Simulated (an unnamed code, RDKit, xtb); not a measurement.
**Isomers of C5H9NSi, a sample narrowed down**

Which of a sample of isomers of C5H9NSi is the most stable in the gas at 298.15 K, and what are its properties? The sample is small against all isomers, and the most stable one of this formula need not be in it.

Plan: many cheap relaxations first (GFN2-xTB), then density-functional screening, relaxation at B3LYP-D3(BJ)/def2-SVP, vibrations (at GFN2-xTB) and a final energy. The numbers are computed, not measured.

## Step 1: Candidates

Isomers were taken from a list of plausible structures; this is a sample, not all of them. That gives 14 candidates.

| label | SMILES | spin |
| --- | --- | --- |
| c028 | C#C[Si@H](N)C1CC1 | singlet |
| c071 | CC[SiH2]C#CC=N | singlet |
| c098 | C#C[Si@@H]1CCCN1 | singlet |
| c304 | C#C[SiH2][C@@H]1N[C@@H]1C | singlet |
| c320 | N#CC[C@@H]1CC[SiH2]1 | singlet |
| c420 | C/C(=C/C#N)C[SiH3] | singlet |
| c430 | C#C[Si]1(N)CCC1 | singlet |
| c450 | C/N=C\C#CC[SiH3] | singlet |
| c475 | C1=C[C@H]2CN[C@@H]1[SiH2]2 | singlet |
| c575 | C#C[C@@H]1CN[SiH2]C1 | singlet |
| c596 | C=C/C=N\[SiH2]C=C | singlet |
| c692 | Cc1cccn1[SiH3] | singlet |
| c951 | CC[Si@@H]1C=CC=N1 | singlet |
| c982 | C=N[Si@H](C)C#CC | singlet |

Candidates are built by distance geometry, with a force field where one applies, in up to four conformers (letters a to d).

## Step 2: First filter: tight binding

All 31 starts are relaxed the same way. One of them, c420a (taken from a list of plausible isomers, embedded by distance geometry and MMFF94), in full:

Contents of start.xyz:

```xyz
16
c420a
C      1.317790    -1.490941     0.677267
C      0.296383    -0.822222    -0.254672
C     -0.734948    -0.145179     0.335496
C     -1.690428     0.565749    -0.417812
C      0.544073    -0.977927    -1.735296
N     -2.560882     1.123216    -0.996968
Si    -0.019701    -2.483353    -2.546699
H      1.136285    -1.361221     1.674840
H      2.295887    -1.121283     0.417862
H      1.287097    -2.576424     0.472371
H     -0.820788    -0.068525     1.423402
H      1.603464    -0.754280    -1.932650
H      0.022917    -0.098011    -2.272432
H      0.232881    -2.423385    -4.012394
H      0.700788    -3.635380    -1.999276
H     -1.447098    -2.755678    -2.357805
```

Launch:

```
xtb start.xyz --gfn 2 --opt
```

The program printed, cut to the lines that bear on the results:

```text
* xtb version 6.7.1
[...]
          :  # basis functions                  43          :
[...]
          :  # electrons                        38          :
[...]
          :  Hamiltonian                  GFN2-xTB          :
[...]
          :  net charge                          0          :
          :  unpaired electrons                  0          :
[...]
   *** convergence criteria satisfied after 13 iterations ***
[...]
   *** GEOMETRY OPTIMIZATION CONVERGED AFTER 22 ITERATIONS ***
[...]
   *** convergence criteria satisfied after 3 iterations ***
[...]
         ::                     SUMMARY                     ::
         :::::::::::::::::::::::::::::::::::::::::::::::::::::
         :: total energy             -19.887910317028 Eh    ::
         :: gradient norm              0.000844125234 Eh/a0 ::
         :: HOMO-LUMO gap              3.640562170261 eV    ::
         ::.................................................::
         :: SCC energy               -20.240211674572 Eh    ::
         :: -> isotropic ES            0.024529317548 Eh    ::
         :: -> anisotropic ES          0.005822984450 Eh    ::
         :: -> anisotropic XC          0.024081638723 Eh    ::
         :: -> dispersion             -0.011984737424 Eh    ::
         :: repulsion energy           0.352301357543 Eh    ::
         :: add. restraining           0.000000000000 Eh    ::
         :: total charge               0.000000000000 e     ::
         :::::::::::::::::::::::::::::::::::::::::::::::::::::
[...]
        19        2.0000           -0.3892086             -10.5909 (HOMO)
        20                         -0.2554204              -6.9503 (LUMO)
[...]
     #   Z          covCN         q      C6AA      α(0)
     1   6          3.760    -0.110    22.649     6.785
     2   6          2.977     0.029    27.340     8.577
     3   6          2.898    -0.067    29.670     8.931
     4   6          1.905     0.111    28.359     8.600
     5   6          3.707    -0.156    23.679     6.956
     6   7          0.911    -0.268    26.929     7.505
     7  14          3.653     0.460    98.482    19.025
     8   1          0.925     0.045     2.383     2.414
     9   1          0.924     0.052     2.290     2.366
    10   1          0.925     0.050     2.315     2.380
    11   1          0.925     0.047     2.355     2.400
    12   1          0.925     0.032     2.561     2.503
    13   1          0.925     0.035     2.514     2.480
    14   1          0.919    -0.088     5.148     3.549
[...]
     #   Z sym  total        # sym  WBO       # sym  WBO       # sym  WBO
 ---------------------------------------------------------------------------
     1   6      3.996 --     2      1.035     8      0.984    10      0.968
                             9      0.965
     2   6      3.983 --     3      1.723     5      1.071     1      1.035
                             6      0.115
     3   6      3.982 --     2      1.723     4      1.140    11      0.942
     4   6      3.948 --     6      2.764     3      1.140
     5   6      3.982 --     2      1.071    12      0.974    13      0.973
                             7      0.829
     6   7      2.987 --     4      2.764     2      0.115
     7  14      3.592 --    16      0.900    15      0.897    14      0.896
                             5      0.829
     8   1      0.998 --     1      0.984
     9   1      0.993 --     1      0.965
[...]
molecular dipole:
                 x           y           z       tot (Debye)
 q only:        1.061      -1.067       0.045
   full:        1.459      -0.991       0.458       4.632
molecular quadrupole (traceless):
[...]
          | TOTAL ENERGY              -19.887910317028 Eh   |
          | GRADIENT NORM               0.000844125234 Eh/α |
          | HOMO-LUMO GAP               3.640562170261 eV   |
           -------------------------------------------------
[...]
```

## Step 3: The minima found

31 of the 31 relaxations converged. 31 distinct structures remain, the lowest 22 here:

| label | start | SMILES after | spin | energy (kcal/mol) |
| --- | --- | --- | --- | --- |
| c692a | drawn | Cc1cccn1[SiH3] | singlet | 0.0 |
| c575a | drawn | C#C[C@@H]1CN[SiH2]C1 | singlet | 50.5 |
| c575b | drawn | C#C[C@@H]1CN[SiH2]C1 | singlet | 51.1 |
| c951a | drawn | CC[Si@@H]1C=CC=N1 | singlet | 51.3 |
| c951b | drawn | CC[Si@@H]1C=CC=N1 | singlet | 51.3 |
| c951c | drawn | CC[Si@@H]1C=CC=N1 | singlet | 51.6 |
| c475a | drawn | C1=C[C@H]2CN[C@@H]1[SiH2]2 | singlet | 53.0 |
| c420a | drawn | C/C(=C/C#N)C[SiH3] | singlet | 54.0 |
| c098a | drawn | C#C[Si@@H]1CCCN1 | singlet | 57.4 |
| c320b | drawn | N#CC[C@@H]1CC[SiH2]1 | singlet | 59.5 |
| c320d | drawn | N#CC[C@@H]1CC[SiH2]1 | singlet | 59.5 |
| c320a | drawn | N#CC[C@@H]1CC[SiH2]1 | singlet | 59.6 |
| c320c | drawn | N#CC[C@@H]1CC[SiH2]1 | singlet | 59.6 |
| c596b | drawn | C=C/C=N\[SiH2]C=C | singlet | 69.5 |
| c596a | drawn | C=C/C=N\[SiH2]C=C | singlet | 69.6 |
| c596c | drawn | C=C/C=N\[SiH2]C=C | singlet | 71.2 |
| c596d | drawn | C=C/C=N\[SiH2]C=C | singlet | 71.5 |
| c982b | drawn | C=N[Si@H](C)C#CC | singlet | 74.9 |
| c450a | drawn | C/N=C\C#CC[SiH3] | singlet | 74.9 |
| c982a | drawn | C=N[Si@H](C)C#CC | singlet | 75.3 |
| c028b | drawn | C#C[Si@H](N)C1CC1 | singlet | 78.6 |
| c028c | drawn | C#C[Si@H](N)C1CC1 | singlet | 79.1 |

## Step 4: Screening with a density functional

A choice of the minima (the low ones first, few conformers of a pattern, up to a cap) and the lowest that fell apart get a single point at r2SCAN-D4/def2-SVP on the tight-binding geometry, and one at HF/STO-3G for comparison. The lowest singlets are also tried as triplets at the same geometry (label ending in t). The first, c692a:

Contents of input.yaml:

```yaml
crystal:
  periodic: [false, false, false]
  atoms:
    - {symbol: C, position_ang: [-0.532590, -1.678703, 0.913028]}
    - {symbol: C, position_ang: [0.215858, -0.916925, -0.122073]}
    - {symbol: C, position_ang: [1.023912, 0.172646, 0.019161]}
    - {symbol: C, position_ang: [1.495616, 0.520764, -1.270398]}
    - {symbol: C, position_ang: [0.954599, -0.371672, -2.139439]}
    - {symbol: "N", position_ang: [0.164433, -1.264245, -1.453376]}
    - {symbol: Si, position_ang: [-0.729262, -2.587564, -2.157938]}
    - {symbol: H, position_ang: [-0.346153, -1.243250, 1.891288]}
    - {symbol: H, position_ang: [-0.219990, -2.722883, 0.931107]}
    - {symbol: H, position_ang: [-1.604786, -1.651499, 0.717957]}
    - {symbol: H, position_ang: [1.259193, 0.674292, 0.937944]}
    - {symbol: H, position_ang: [2.153528, 1.333251, -1.509962]}
    - {symbol: H, position_ang: [1.062964, -0.452612, -3.202946]}
    - {symbol: H, position_ang: [-0.446406, -2.526558, -3.587992]}
    - {symbol: H, position_ang: [-0.253081, -3.840078, -1.567171]}
    - {symbol: H, position_ang: [-2.153632, -2.390137, -1.880493]}
basis:
  gaussian: {orbitals: def2-SVP}
hamiltonian: {xc: r2scan, dispersion: d4}
scf: {lower_state_search: "off"}
```

Launch:

```
dft run input.yaml --threads 4 --pin off --max-ram 7830MiB --events-out events.jsonl --progress --plain --runs-dir runs
```

The program printed, cut to the lines that bear on the results:

```text
Warning: RAYON_NUM_THREADS=4 ignored (pool sized by the plan → 4); use --threads N
Functional definition: r2SCAN
  name "r2SCAN"
[...]
1680 factors; their error is unknown
[...]
mean field -14687.18797946 eV, -539.7442029115 hartree, gradient 6.6e-6 eV, S^2 0.000000; 0 other end points of the search recorded, 0 dependent functions left out
reference -14687.18799138 eV, -539.7442033497 hartree; 30, 30 occupied and 117, 117 virtual orbitals, 1680 factors
Total energy: -14687.30385627 eV, -539.7484613060 hartree
Checks for a lower state left out: stability, starts, cluster_reference, orbital_swaps, neighbouring_geometries, increment
```

Wall time 1.6 s (4 threads of Arm Neoverse V2, shared host); peak memory 0.2 GiB.

Relative energies in kcal/mol, each column from its lowest structure that stays in one piece:

| label | SMILES | spin | GFN2-xTB | HF/STO-3G | r2SCAN-D4/def2-SVP |
| --- | --- | --- | --- | --- | --- |
| c692a | Cc1cccn1[SiH3] | singlet | 0.0 | 0.0 | 0.0 |
| c951a | CC[Si@@H]1C=CC=N1 | singlet | 51.3 | 12.6 | 16.2 |
| c575a | C#C[C@@H]1CN[SiH2]C1 | singlet | 50.5 | 34.2 | 41.9 |
| c575b | C#C[C@@H]1CN[SiH2]C1 | singlet | 51.1 | 35.5 | 42.8 |
| c951at | CC[Si@@H]1C=CC=N1 | triplet | – | – | 80.4 |
| c692at | Cc1cccn1[SiH3] | triplet | – | – | 94.9 |
| c575at | C#C[C@@H]1CN[SiH2]C1 | triplet | – | – | 169.7 |

## Step 5: Refinement at B3LYP-D3(BJ)/def2-SVP

3 candidates are relaxed at B3LYP-D3(BJ)/def2-SVP (chosen among the lowest in one piece). The first, c692a:

Changes to input.yaml since step 4:

```diff
@@ -8,3 +8,3 @@
     - {symbol: C, position_ang: [0.954599, -0.371672, -2.139439]}
-    - {symbol: "N", position_ang: [0.164433, -1.264245, -1.453376]}
+    - {symbol: N, position_ang: [0.164433, -1.264245, -1.453376]}
     - {symbol: Si, position_ang: [-0.729262, -2.587564, -2.157938]}
@@ -21,3 +21,4 @@
   gaussian: {orbitals: def2-SVP}
-hamiltonian: {xc: r2scan, dispersion: d4}
-scf: {lower_state_search: "off"}
+scf: {lower_state_search: off}
+relax: {f_tol: 0.006}
+hamiltonian: {xc: {name: B3LYP}, dispersion: d3bj}
```

Launch:

```
dft run input.yaml --threads 4 --pin off --max-ram 7830MiB --events-out events.jsonl --progress --plain --runs-dir runs
```

The program printed, cut to the lines that bear on the results:

```text
Warning: RAYON_NUM_THREADS=4 ignored (pool sized by the plan → 4); use --threads N
[...]
Functional definition: B3LYP
  name "B3LYP"
[...]
1664 factors; integrals over basis functions are off by at most 5.9e-4 eV
[...]
mean field -14692.62174801 eV, -539.9438902226 hartree, gradient 4.5e-6 eV, S^2 0.000000; 0 other end points of the search recorded, 0 dependent functions left out
[...]
reference -14692.62203057 eV, -539.9439006066 hartree; 30, 30 occupied and 117, 117 virtual orbitals, 1664 factors
relax step   1: F+E_penalty+E_count = -14693.36662081 eV  Δ(F+E_penalty+E_count) = +0.000e0 eV  max|allowed force component| = 8.020e-1 eV/Å  Δτ_max = 0.0000 Å  (16 SCF iters, accepted)
[...]
relax step   6: F+E_penalty+E_count = -14693.47457748 eV  Δ(F+E_penalty+E_count) = -4.866e-6 eV  max|allowed force component| = 7.501e-3 eV/Å  Δτ_max = 0.0018 Å  (12 SCF iters, accepted)
[...]
Atom 7 at    -0.355727    -1.239660     1.925949 Å, force    -0.000052     0.000421    -0.000030 eV/Å
Atom 8 at    -0.223781    -2.736308     0.979568 Å, force     0.000237     0.000003     0.000149 eV/Å
Atom 9 at    -1.624566    -1.662392     0.757843 Å, force     0.000021    -0.000225    -0.000192 eV/Å
Atom 10 at     1.269704     0.695540     0.966664 Å, force     0.000118     0.000085     0.000021 eV/Å
Atom 11 at     2.181914     1.365971    -1.527356 Å, force     0.000087     0.000078    -0.000036 eV/Å
Atom 12 at     1.081110    -0.439420    -3.237892 Å, force     0.000320     0.000403    -0.000028 eV/Å
Atom 13 at    -0.455572    -2.542248    -3.631035 Å, force    -0.000076     0.000175    -0.000285 eV/Å
Atom 14 at    -0.285326    -3.894726    -1.602101 Å, force     0.000035    -0.000554    -0.000262 eV/Å
Atom 15 at    -2.191547    -2.438958    -1.913369 Å, force    -0.000364    -0.000084    -0.000032 eV/Å
Dipole moment:    -0.176025    -0.238543    -0.036708 e Å
Checks for a lower state left out: stability, starts, cluster_reference, orbital_swaps, neighbouring_geometries, increment
```

Wall time 14 s (4 threads of Arm Neoverse V2, shared host); peak memory 0.4 GiB.

Energy change by step (eV): 0.0000, -0.0994, -0.1077, -0.1079, -0.1080, -0.1080, -0.1080.

After the run. Bond lengths: C1–C2 1.495 Å, C2–C3 1.380 Å, C3–C4 1.430 Å, C4–C5 1.375 Å, C2–N6 1.395 Å, C5–N6 1.393 Å, N6–Si7 1.772 Å, C1–H8 1.099 Å, C1–H9 1.104 Å, C1–H10 1.104 Å, C3–H11 1.089 Å, C4–H12 1.088 Å, C5–H13 1.088 Å, Si7–H14 1.485 Å, Si7–H15 1.489 Å, Si7–H16 1.489 Å. Some angles: C1–C2–C3 130.1°, C1–C2–N6 121.8°, C3–C2–N6 108.0°, C2–C3–C4 107.9°, C3–C4–C5 107.1°, C4–C5–N6 108.8°, C2–N6–C5 108.2°, C2–N6–Si7 126.7°, C5–N6–Si7 125.1°, C2–C1–H8 109.8°.

## Step 6: After refinement

| label | spin | r2SCAN-D4/def2-SVP (kcal/mol) | B3LYP-D3(BJ)/def2-SVP, relaxed (kcal/mol) | time |
| --- | --- | --- | --- | --- |
| c692a | singlet | 0.0 | 0.0 | 14 s |
| c951a | singlet | 16.2 | 14.8 | 15 s |
| c575a | singlet | 41.9 | 40.3 | 18 s |

c692a: Bond lengths: C1–C2 1.495 Å, C2–C3 1.380 Å, C3–C4 1.430 Å, C4–C5 1.375 Å, C2–N6 1.395 Å, C5–N6 1.393 Å, N6–Si7 1.772 Å, C1–H8 1.099 Å, C1–H9 1.104 Å, C1–H10 1.104 Å, C3–H11 1.089 Å, C4–H12 1.088 Å, C5–H13 1.088 Å, Si7–H14 1.485 Å, Si7–H15 1.489 Å, Si7–H16 1.489 Å. Some angles: C1–C2–C3 130.1°, C1–C2–N6 121.8°, C3–C2–N6 108.0°, C2–C3–C4 107.9°, C3–C4–C5 107.1°, C4–C5–N6 108.8°, C2–N6–C5 108.2°, C2–N6–Si7 126.7°, C5–N6–Si7 125.1°, C2–C1–H8 109.8°.

c951a: Bond lengths: C1–C2 1.535 Å, C3–C4 1.351 Å, C4–C5 1.502 Å, C5–N6 1.282 Å, C2–Si7 1.882 Å, C3–Si7 1.890 Å, N6–Si7 1.787 Å, C1–H8 1.102 Å, C1–H9 1.102 Å, C1–H10 1.102 Å, C2–H11 1.104 Å, C2–H12 1.104 Å, Si7–H13 1.491 Å, C3–H14 1.092 Å, C4–H15 1.096 Å, C5–H16 1.106 Å. Some angles: C1–C2–Si7 113.9°, C3–C4–C5 114.2°, C4–C3–Si7 104.5°, C4–C5–N6 120.1°, C5–N6–Si7 106.8°, C2–Si7–C3 114.8°, C2–Si7–N6 111.9°, C3–Si7–N6 94.4°, C1–C2–H11 110.7°, C1–C2–H12 110.8°.

c575a: Bond lengths: C1–C2 1.212 Å, C2–C3 1.461 Å, C3–C4 1.549 Å, C3–C5 1.555 Å, C4–N6 1.457 Å, C5–Si7 1.897 Å, N6–Si7 1.741 Å, C1–H8 1.073 Å, C3–H9 1.105 Å, C4–H10 1.103 Å, C4–H11 1.110 Å, N6–H12 1.012 Å, Si7–H13 1.495 Å, Si7–H14 1.497 Å, C5–H15 1.103 Å, C5–H16 1.099 Å. Some angles: C1–C2–C3 179.3°, C2–C3–C4 112.7°, C2–C3–C5 113.6°, C4–C3–C5 107.8°, C3–C4–N6 106.2°, C3–C5–Si7 103.0°, C4–N6–Si7 113.9°, C5–Si7–N6 93.2°, C2–C1–H8 179.7°, C2–C3–H9 108.2°.

## Step 7: Are they minima? Harmonic frequencies

The lowest few in one piece go on as finalists. In this search the thermal terms come from GFN2-xTB at its own nearest minimum. The first, c692a:

Contents of start.xyz:

```xyz
16
c692a
C     -0.534346    -1.677395     0.934131
C      0.219212    -0.908598    -0.102876
C      1.038414     0.194070     0.028251
C      1.514783     0.544367    -1.273467
C      0.971072    -0.355852    -2.158827
N      0.173067    -1.254078    -1.453422
Si    -0.734208    -2.595486    -2.173364
H     -0.355727    -1.239660     1.925949
H     -0.223781    -2.736308     0.979568
H     -1.624566    -1.662392     0.757843
H      1.269704     0.695540     0.966664
H      2.181914     1.365971    -1.527356
H      1.081110    -0.439420    -3.237892
H     -0.455572    -2.542248    -3.631035
H     -0.285326    -3.894726    -1.602101
H     -2.191547    -2.438958    -1.913369
```

Launch:

```
xtb start.xyz --gfn 2 --ohess tight
```

The program printed, cut to the lines that bear on the results:

```text
* xtb version 6.7.1
[...]
          :  # basis functions                  43          :
[...]
          :  # electrons                        38          :
[...]
          :  Hamiltonian                  GFN2-xTB          :
[...]
          :  net charge                          0          :
          :  unpaired electrons                  0          :
[...]
   *** convergence criteria satisfied after 13 iterations ***
[...]
   *** GEOMETRY OPTIMIZATION CONVERGED AFTER 6 ITERATIONS ***
[...]
   *** convergence criteria satisfied after 3 iterations ***
[...]
         ::                     SUMMARY                     ::
         :::::::::::::::::::::::::::::::::::::::::::::::::::::
         :: total energy             -19.973999676297 Eh    ::
         :: gradient norm              0.000225179004 Eh/a0 ::
         :: HOMO-LUMO gap              4.144907570374 eV    ::
         ::.................................................::
         :: SCC energy               -20.290406144576 Eh    ::
         :: -> isotropic ES            0.019814677804 Eh    ::
         :: -> anisotropic ES          0.005985766266 Eh    ::
         :: -> anisotropic XC          0.010036545800 Eh    ::
         :: -> dispersion             -0.012767378526 Eh    ::
         :: repulsion energy           0.316406468278 Eh    ::
         :: add. restraining           0.000000000000 Eh    ::
         :: total charge              -0.000000000000 e     ::
         :::::::::::::::::::::::::::::::::::::::::::::::::::::
[...]
        19        2.0000           -0.3534411              -9.6176 (HOMO)
        20                         -0.2011185              -5.4727 (LUMO)
[...]
molecular dipole:
                 x           y           z       tot (Debye)
 q only:       -0.515      -0.708      -0.158
   full:       -0.446      -0.604      -0.093       1.923
molecular quadrupole (traceless):
[...]
          | TOTAL ENERGY              -19.973999676297 Eh   |
          | TOTAL ENTHALPY            -19.842901550085 Eh   |
          | TOTAL FREE ENERGY         -19.884522450040 Eh   |
          | GRADIENT NORM               0.000225152444 Eh/α |
[...]
```

## Step 8: Thermal terms of the finalists

As xtb prints them, at 298.15 K, with its own treatment of low modes:

| label | SMILES | spin | lowest mode (cm⁻¹) | zero-point (kcal/mol) | G − E (kcal/mol) |
| --- | --- | --- | --- | --- | --- |
| c692a | Cc1cccn1[SiH3] | singlet | 68 | 76.5 | 56.1 |
| c951a | CC[Si@@H]1C=CC=N1 | singlet | 43 | 79.2 | 58.6 |
| c575a | C#C[C@@H]1CN[SiH2]C1 | singlet | 90 | 77.5 | 57.3 |

## Step 9: Last filter: a higher level

Each finalist gets a single point at CCSD(T)/def2-SVP + MP2/def2-TZVPP - MP2/def2-SVP.

c692a, CCSD(T)/def2-SVP:

Contents of input.yaml:

```yaml
crystal:
  periodic: [false, false, false]
  atoms:
    - {symbol: C, position_ang: [-0.534346, -1.677395, 0.934131]}
    - {symbol: C, position_ang: [0.219212, -0.908598, -0.102876]}
    - {symbol: C, position_ang: [1.038414, 0.194070, 0.028251]}
    - {symbol: C, position_ang: [1.514783, 0.544367, -1.273467]}
    - {symbol: C, position_ang: [0.971072, -0.355852, -2.158827]}
    - {symbol: "N", position_ang: [0.173067, -1.254078, -1.453422]}
    - {symbol: Si, position_ang: [-0.734208, -2.595486, -2.173364]}
    - {symbol: H, position_ang: [-0.355727, -1.239660, 1.925949]}
    - {symbol: H, position_ang: [-0.223781, -2.736308, 0.979568]}
    - {symbol: H, position_ang: [-1.624566, -1.662392, 0.757843]}
    - {symbol: H, position_ang: [1.269704, 0.695540, 0.966664]}
    - {symbol: H, position_ang: [2.181914, 1.365971, -1.527356]}
    - {symbol: H, position_ang: [1.081110, -0.439420, -3.237892]}
    - {symbol: H, position_ang: [-0.455572, -2.542248, -3.631035]}
    - {symbol: H, position_ang: [-0.285326, -3.894726, -1.602101]}
    - {symbol: H, position_ang: [-2.191547, -2.438958, -1.913369]}
basis:
  gaussian:
    orbitals: def2-SVP
correlation:
  method: ccsd_t
  frozen_orbitals: {"N": 1, C: 1, H: 0, Si: 5}
```

Launch:

```
dft run input.yaml --threads 4 --pin off --max-ram 7830MiB --events-out events.jsonl --progress --plain --runs-dir runs
```

The program printed, cut to the lines that bear on the results:

```text
Warning: RAYON_NUM_THREADS=4 ignored (pool sized by the plan → 4); use --threads N
Functional definition: HF
  name "HF"
[...]
1507 factors; integrals over basis functions are off by at most 1.3e-3 eV
[...]
mean field -14631.38016165 eV, -537.6933034351 hartree, gradient 2.3e-6 eV, S^2 0.000000; 0 other end points of the search recorded, 0 dependent functions left out
11 core orbitals not correlated: weight in the atoms' cores, before any rotation towards them, 1.000 or more for the frozen orbitals, at most 0.000 for the correlated occupied ones
reference -14631.38016165 eV, -537.6933034351 hartree; 19, 19 occupied and 117, 117 virtual orbitals, 1507 factors
second order -25.51949944 eV of doubles, -0.00000000 eV of singles
cycle   1  -26.21693404 eV  change   -7.0e-1 eV  update   1.2e-1
[...]
cycle   9  -27.15236982 eV  change    5.1e-6 eV  update   3.1e-5
perturbative correction -1.05367487 eV, -0.0387218372 hartree
Total energy: -14659.58620634 eV, -538.7298564588 hartree
```

Wall time 23 s (4 threads of Arm Neoverse V2, shared host); peak memory 1.3 GiB.

(Part 1 of 2 ends here.)
